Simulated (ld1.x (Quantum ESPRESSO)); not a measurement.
# Pseudopotential generation for tantalum: ultrasoft, PBE, part 2 of 2

Aim: build the potential from the settings below, then test how well it stands in for the atom: other configurations, scattering, ghost states and the plane-wave cutoff that it needs.

ld1.x (Quantum ESPRESSO) 7.5; PBE, scalar-relativistic. Earlier steps stand in the parts before.

## 3. Testing the new file in other configurations

Contents of Ta.test.in:

```
 &input
   title='Ta', zed=73., rel=1, dft='PBE', iswitch=2,
   config='[Xe] 4f14 5d3 6s1 6p0'
 /
 &test
   file_pseudo='Ta.UPF', nconf=8,
   configts(1)='4f14 5s2 5p6 5d3 6s1 6p0',
   configts(2)='4f14 5s2 5p6 5d3 6s2 6p0',
   configts(3)='4f14 5s2 5p6 5d3 6s0 6p0',
   configts(4)='4f14 5s2 5p6 5d2 6s0 6p0',
   configts(5)='4f14 5s2 5p5 5d3 6s2 6p0',
   configts(6)='4f13 5s2 5p6 5d4 6s1 6p0',
   configts(7)='4f14 5s2 5p6 5d2 6s2 6p1',
   configts(8)='4f13 5s2 5p6 5d3 6s2 6p0'
 /
```

Command:

```console
$ ld1.x < Ta.test.in > Ta.test.out
```

Ta.test.out, the pseudopotential blocks, each with the warnings that came before it:

```text
     ---------------------- Testing the pseudopotential ----------------------

     Ta
     scalar relativistic calculation

     atomic number is 73.00   valence charge is 27.00
     dft =PBE   lsd =0 sic =0 latt =0  beta=0.20 tr2=1.0E-14
     mesh =1273 r(mesh) = 100.43799 xmin = -7.00 dx = 0.01250

     n l     nl             e AE (Ry)        e PS (Ry)    De AE-PS (Ry)
     4 3     4F   1(14.00)       -2.34510       -2.34504       -0.00005
     1 0     5S   1( 2.00)       -5.89499       -5.89494       -0.00005
     2 1     5P   1( 6.00)       -3.42663       -3.42658       -0.00004
     3 2     5D   1( 3.00)       -0.77071       -0.77068       -0.00003
     2 0     6S   1( 1.00)       -0.85403       -0.85401       -0.00002
     3 1     6P   1( 0.00)       -0.48603       -0.48602       -0.00001

     eps = 2.2E-15  iter =  8

     Etot =  -31208.505287 Ry,  -15604.252643 Ha, -424613.345757 eV
     Etotps =  -669.625840 Ry,    -334.812920 Ha,   -9110.723681 eV

     Ekin =     175.316800 Ry,      87.658400 Ha,    2385.306585 eV
     Encl =   -1399.659923 Ry,    -699.829962 Ha,  -19043.343394 eV
     Ehrt =     617.615064 Ry,     308.807532 Ha,    8403.081032 eV
     Ecxc =     -52.863874 Ry,     -26.431937 Ha,    -719.249647 eV
     Epseu=     -10.033907 Ry,      -5.016953 Ha,    -136.518256 eV

     ---------------------- End of pseudopotential test ----------------------

     Warning: n=4, l=3 expected 0 nodes, found 1
     ---------------------- Testing the pseudopotential ----------------------

     Ta
     scalar relativistic calculation

     atomic number is 73.00   valence charge is 27.00
     dft =PBE   lsd =0 sic =0 latt =0  beta=0.20 tr2=1.0E-14
     mesh =1273 r(mesh) = 100.43799 xmin = -7.00 dx = 0.01250

     n l     nl             e AE (Ry)        e PS (Ry)    De AE-PS (Ry)
     4 3     4F   1(14.00)       -1.81574       -1.81798        0.00224
     1 0     5S   1( 2.00)       -5.36556       -5.36664        0.00108
     2 1     5P   1( 6.00)       -2.89574       -2.89666        0.00092
     3 2     5D   1( 3.00)       -0.26390       -0.26487        0.00097
     2 0     6S   1( 2.00)       -0.40000       -0.40012        0.00012
     3 1     6P   1( 0.00)       -0.10225       -0.10230        0.00005

     eps = 2.6E-15  iter = 16

     Etot =  -31209.127623 Ry,  -15604.563811 Ha, -424621.813070 eV
     Etotps =  -670.248492 Ry,    -335.124246 Ha,   -9119.195304 eV
     dEtot_ae =      -0.622336 Ry
     dEtot_ps =      -0.622653 Ry,   Delta E=       0.000317 Ry

     Ekin =     176.615047 Ry,      88.307523 Ha,    2402.970124 eV
     Encl =   -1413.867171 Ry,    -706.933586 Ha,  -19236.642847 eV
     Ehrt =     631.532010 Ry,     315.766005 Ha,    8592.430722 eV
     Ecxc =     -53.206116 Ry,     -26.603058 Ha,    -723.906084 eV
     Epseu=     -11.322262 Ry,      -5.661131 Ha,    -154.047218 eV

     ---------------------- End of pseudopotential test ----------------------

     ---------------------- Testing the pseudopotential ----------------------

     Ta
     scalar relativistic calculation

     atomic number is 73.00   valence charge is 27.00
     dft =PBE   lsd =0 sic =0 latt =0  beta=0.20 tr2=1.0E-14
     mesh =1273 r(mesh) = 100.43799 xmin = -7.00 dx = 0.01250

     n l     nl             e AE (Ry)        e PS (Ry)    De AE-PS (Ry)
     4 3     4F   1(14.00)       -2.95963       -2.95182       -0.00780  !
     1 0     5S   1( 2.00)       -6.50856       -6.50341       -0.00515  !
     2 1     5P   1( 6.00)       -4.03906       -4.03494       -0.00412
     3 2     5D   1( 3.00)       -1.34589       -1.34303       -0.00287
     2 0     6S   1( 0.00)       -1.35483       -1.35385       -0.00098
     3 1     6P   1( 0.00)       -0.92183       -0.92127       -0.00056

     eps = 4.6E-15  iter = 15

     Etot =  -31207.404855 Ry,  -15603.702428 Ha, -424598.373628 eV
     Etotps =  -668.525468 Ry,    -334.262734 Ha,   -9095.752358 eV
     dEtot_ae =       1.100431 Ry
     dEtot_ps =       1.100372 Ry,   Delta E=       0.000059 Ry

     Ekin =     173.681158 Ry,      86.840579 Ha,    2363.052534 eV
     Encl =   -1383.288889 Ry,    -691.644445 Ha,  -18820.604125 eV
     Ehrt =     602.177936 Ry,     301.088968 Ha,    8193.048196 eV
     Ecxc =     -52.499208 Ry,     -26.249604 Ha,    -714.288120 eV
     Epseu=      -8.596463 Ry,      -4.298232 Ha,    -116.960844 eV

     ---------------------- End of pseudopotential test ----------------------

     ---------------------- Testing the pseudopotential ----------------------

     Ta
     scalar relativistic calculation

     atomic number is 73.00   valence charge is 27.00
     dft =PBE   lsd =0 sic =0 latt =0  beta=0.20 tr2=1.0E-14
     mesh =1273 r(mesh) = 100.43799 xmin = -7.00 dx = 0.01250

     n l     nl             e AE (Ry)        e PS (Ry)    De AE-PS (Ry)
     4 3     4F   1(14.00)       -3.88548       -3.84085       -0.04464  !
     1 0     5S   1( 2.00)       -7.42588       -7.39443       -0.03146  !
     2 1     5P   1( 6.00)       -4.93499       -4.91039       -0.02460  !
     3 2     5D   1( 2.00)       -2.14090       -2.12889       -0.01201  !
     2 0     6S   1( 0.00)       -1.99759       -1.99138       -0.00621  !
     3 1     6P   1( 0.00)       -1.47763       -1.47609       -0.00154

     eps = 6.5E-15  iter = 15

     Etot =  -31205.670024 Ry,  -15602.835012 Ha, -424574.770038 eV
     Etotps =  -666.797836 Ry,    -333.398918 Ha,   -9072.246738 eV
     dEtot_ae =       2.835263 Ry
     dEtot_ps =       2.828003 Ry,   Delta E=       0.007260 Ry

     Ekin =     175.241871 Ry,      87.620936 Ha,    2384.287120 eV
     Encl =   -1359.105290 Ry,    -679.552645 Ha,  -18491.569494 eV
     Ehrt =     580.521065 Ry,     290.260533 Ha,    7898.391463 eV
     Ecxc =     -51.793865 Ry,     -25.896933 Ha,    -704.691439 eV
     Epseu=     -11.661617 Ry,      -5.830809 Ha,    -158.664389 eV

     ---------------------- End of pseudopotential test ----------------------

     ---------------------- Testing the pseudopotential ----------------------

     Ta
     scalar relativistic calculation

     atomic number is 73.00   valence charge is 27.00
     dft =PBE   lsd =0 sic =0 latt =0  beta=0.20 tr2=1.0E-14
     mesh =1273 r(mesh) = 100.43799 xmin = -7.00 dx = 0.01250

     n l     nl             e AE (Ry)        e PS (Ry)    De AE-PS (Ry)
     4 3     4F   1(14.00)       -2.75737       -2.62216       -0.13521  !
     1 0     5S   1( 2.00)       -6.26199       -6.19752       -0.06448  !
     2 1     5P   1( 5.00)       -3.75261       -3.70953       -0.04309  !
     3 2     5D   1( 3.00)       -0.97407       -0.96087       -0.01321  !
     2 0     6S   1( 2.00)       -0.95056       -0.94799       -0.00258
     3 1     6P   1( 0.00)       -0.53995       -0.54333        0.00338

     eps = 3.2E-15  iter = 30

     Etot =  -31205.821618 Ry,  -15602.910809 Ha, -424576.832591 eV
     Etotps =  -666.958121 Ry,    -333.479061 Ha,   -9074.427524 eV
     dEtot_ae =       2.683668 Ry
     dEtot_ps =       2.667718 Ry,   Delta E=       0.015950 Ry

     Ekin =     182.570120 Ry,      91.285060 Ha,    2483.993033 eV
     Encl =   -1391.468333 Ry,    -695.734166 Ha,  -18931.891124 eV
     Ehrt =     610.745064 Ry,     305.372532 Ha,    8309.609924 eV
     Ecxc =     -52.497341 Ry,     -26.248671 Ha,    -714.262716 eV
     Epseu=     -16.307632 Ry,      -8.153816 Ha,    -221.876641 eV

     ---------------------- End of pseudopotential test ----------------------

     Warning: n=1, l=0 expected 0 nodes, found 1
     Warning: n=2, l=1 expected 0 nodes, found 1
     Warning: n=3, l=2 expected 0 nodes, found 1
     ---------------------- Testing the pseudopotential ----------------------

     Ta
     scalar relativistic calculation

     atomic number is 73.00   valence charge is 27.00
     dft =PBE   lsd =0 sic =0 latt =0  beta=0.20 tr2=1.0E-14
     mesh =1273 r(mesh) = 100.43799 xmin = -7.00 dx = 0.01250

     n l     nl             e AE (Ry)        e PS (Ry)    De AE-PS (Ry)
     4 3     4F   1(13.00)       -2.97844       -2.64534       -0.33309  !
     1 0     5S   1( 2.00)       -6.20533       -6.03384       -0.17149  !
     2 1     5P   1( 6.00)       -3.66279       -3.53112       -0.13167  !
     3 2     5D   1( 4.00)       -0.86698       -0.84977       -0.01721  !
     2 0     6S   1( 1.00)       -0.88175       -0.87216       -0.00958  !
     3 1     6P   1( 0.00)       -0.49682       -0.48176       -0.01506  !

     eps = 2.7E-15  iter = 19

     Etot =  -31206.661502 Ry,  -15603.330751 Ha, -424588.259789 eV
     Etotps =  -667.939418 Ry,    -333.969709 Ha,   -9087.778753 eV
     dEtot_ae =       1.843785 Ry
     dEtot_ps =       1.686421 Ry,   Delta E=       0.157364 Ry

     Ekin =     175.371179 Ry,      87.685590 Ha,    2386.046448 eV
     Encl =   -1393.248690 Ry,    -696.624345 Ha,  -18956.114120 eV
     Ehrt =     612.222407 Ry,     306.111204 Ha,    8329.710198 eV
     Ecxc =     -52.409514 Ry,     -26.204757 Ha,    -713.067763 eV
     Epseu=      -9.874801 Ry,      -4.937401 Ha,    -134.353516 eV

     ---------------------- End of pseudopotential test ----------------------

     ---------------------- Testing the pseudopotential ----------------------

     Ta
     scalar relativistic calculation

     atomic number is 73.00   valence charge is 27.00
     dft =PBE   lsd =0 sic =0 latt =0  beta=0.20 tr2=1.0E-14
     mesh =1273 r(mesh) = 100.43799 xmin = -7.00 dx = 0.01250

     n l     nl             e AE (Ry)        e PS (Ry)    De AE-PS (Ry)
     4 3     4F   1(14.00)       -2.08977       -2.08511       -0.00466
     1 0     5S   1( 2.00)       -5.63717       -5.62374       -0.01343  !
     2 1     5P   1( 6.00)       -3.15435       -3.14304       -0.01131  !
     3 2     5D   1( 2.00)       -0.45271       -0.44969       -0.00302
     2 0     6S   1( 2.00)       -0.51556       -0.51483       -0.00074
     3 1     6P   1( 1.00)       -0.17252       -0.17235       -0.00017

     eps = 4.0E-15  iter = 20

     Etot =  -31208.908170 Ry,  -15604.454085 Ha, -424618.827270 eV
     Etotps =  -670.030305 Ry,    -335.015152 Ha,   -9116.226708 eV
     dEtot_ae =      -0.402884 Ry
     dEtot_ps =      -0.404465 Ry,   Delta E=       0.001581 Ry

     Ekin =     179.691004 Ry,      89.845502 Ha,    2444.820654 eV
     Encl =   -1406.683508 Ry,    -703.341754 Ha,  -19138.904134 eV
     Ehrt =     624.976802 Ry,     312.488401 Ha,    8503.242571 eV
     Ecxc =     -52.905152 Ry,     -26.452576 Ha,    -719.811263 eV
     Epseu=     -15.109450 Ry,      -7.554725 Ha,    -205.574535 eV

     ---------------------- End of pseudopotential test ----------------------
```

1 test gave no usable energy difference (4f13 5s2 5p6 5d3 6s2 6p0); the test run stopped with "negative rho".

Energies count from the reference configuration 4f14 5s2 5p6 5d3 6s1 6p0; the error is all-electron less pseudo. A star marks tests that logged a warning.

```csv
valence configuration,charge,ΔE all-electron (eV),error AE − PS (meV)
4f14 5s2 5p6 5d3 6s2 6p0 *,0,-8.467,+4.3
4f14 5s2 5p6 5d3 6s0 6p0,+2,14.972,+0.8
4f14 5s2 5p6 5d2 6s0 6p0,+3,38.576,+99
4f14 5s2 5p5 5d3 6s2 6p0,+1,36.513,+217
4f13 5s2 5p6 5d4 6s1 6p0 *,+1,25.086,+2141
4f14 5s2 5p6 5d2 6s2 6p1,0,-5.482,+22
```

## 4. Does it scatter like the atom?

Taken from the files of the generation run. The phase is arctan(r·u′/u) with u = r·R, unwrapped, with energies in Ry. A pole is an energy at which the radial function vanishes at the test radius. The pseudo phase is shifted by a multiple of π to meet the all-electron one at the reference energy. Levels narrower than the energy grid can be missing from the poles. Left out: s, p, d, where the overlap operator is not positive , so their phases aren't trusted. The last column is the largest difference on the grid between −1 and +1 Ry.

| channel | radius (bohr) | reference (Ry) | poles AE | poles PS | window around the reference with phases within 0.05 rad (Ry) | largest difference near zero (rad) |
| --- | --- | --- | --- | --- | --- | --- |
| f | 2.66 | -2.35 | -2.34, 3.34 | -2.34, 3.38 | the whole range | 0.002 |

Phases (rad) along the scan:

| E (Ry) | f AE | f PS |
| --- | --- | --- |
| -8.00 | 1.440 | 1.440 |
| -7.52 | 1.436 | 1.436 |
| -7.04 | 1.432 | 1.432 |
| -6.56 | 1.427 | 1.427 |
| -6.08 | 1.422 | 1.422 |
| -5.60 | 1.416 | 1.416 |
| -5.12 | 1.410 | 1.410 |
| -4.64 | 1.402 | 1.402 |
| -4.16 | 1.393 | 1.393 |
| -3.68 | 1.383 | 1.383 |
| -3.20 | 1.370 | 1.370 |
| -2.72 | 1.351 | 1.351 |
| -2.24 | -1.776 | -1.776 |
| -1.76 | -1.818 | -1.818 |
| -1.28 | -1.851 | -1.851 |
| -0.80 | -1.895 | -1.895 |
| -0.32 | -1.962 | -1.962 |
| 0.16 | -2.080 | -2.080 |
| 0.64 | -2.345 | -2.344 |
| 1.12 | -3.088 | -3.084 |
| 1.60 | -4.049 | -4.044 |
| 2.08 | -4.424 | -4.420 |
| 2.56 | -4.582 | -4.578 |
| 3.04 | -4.671 | -4.667 |
| 3.52 | -4.735 | -4.730 |
| 4.00 | -4.790 | -4.783 |
| 4.48 | -4.849 | -4.838 |
| 4.96 | -4.926 | -4.905 |

## 5. Cutoff and ghost test in a Bessel basis

A separate test, outside the generator: the pseudo-atom's Hamiltonian at the reference potential is diagonalised in spherical Bessel functions j_l(qr) that vanish at 20 bohr, with q² up to the cutoff.

No cutoffs are read. The overlap operator is not positive in s, p, d (lowest eigenvalue -1039.889), so the test is not defined there. The ghost test is not conclusive.

## 6. Outcome

What follows sums up all 2 parts.

| quantity | value |
| --- | --- |
| cutoffs | not determined |
| bound ghosts | not determined |
| largest test error (AE − PS) | +2141 meV, for 4f13 5s2 5p6 5d4 6s1 6p0 (one of 2 tests with a warning) (1 test unsolved) |
| largest phase difference near zero energy, channels read | 0.002 rad |
| lowest eigenvalue of the overlap (Bessel basis) | -1039.889 (s) |
| density cutoff estimated by the generator | 662 Ry |

In words: The overlap operator is not positive definite in s, p, d, so a plane-wave run would break down once the basis is large enough. The worst unpolarised test, 4f13 5s2 5p6 5d4 6s1 6p0, is off by 2141 meV on 25.1 eV; by total energies transferability rates as poor. No cutoffs are read. Ghosts could not be judged. Near zero energy the phases of the channels with partial waves that could be evaluated agree within 0.002 rad. All of this concerns the isolated atom, not yet a solid.

Timing: the run behind this took 2.9 s of wall time on one thread of Arm Neoverse V1. The machine was shared with other jobs.
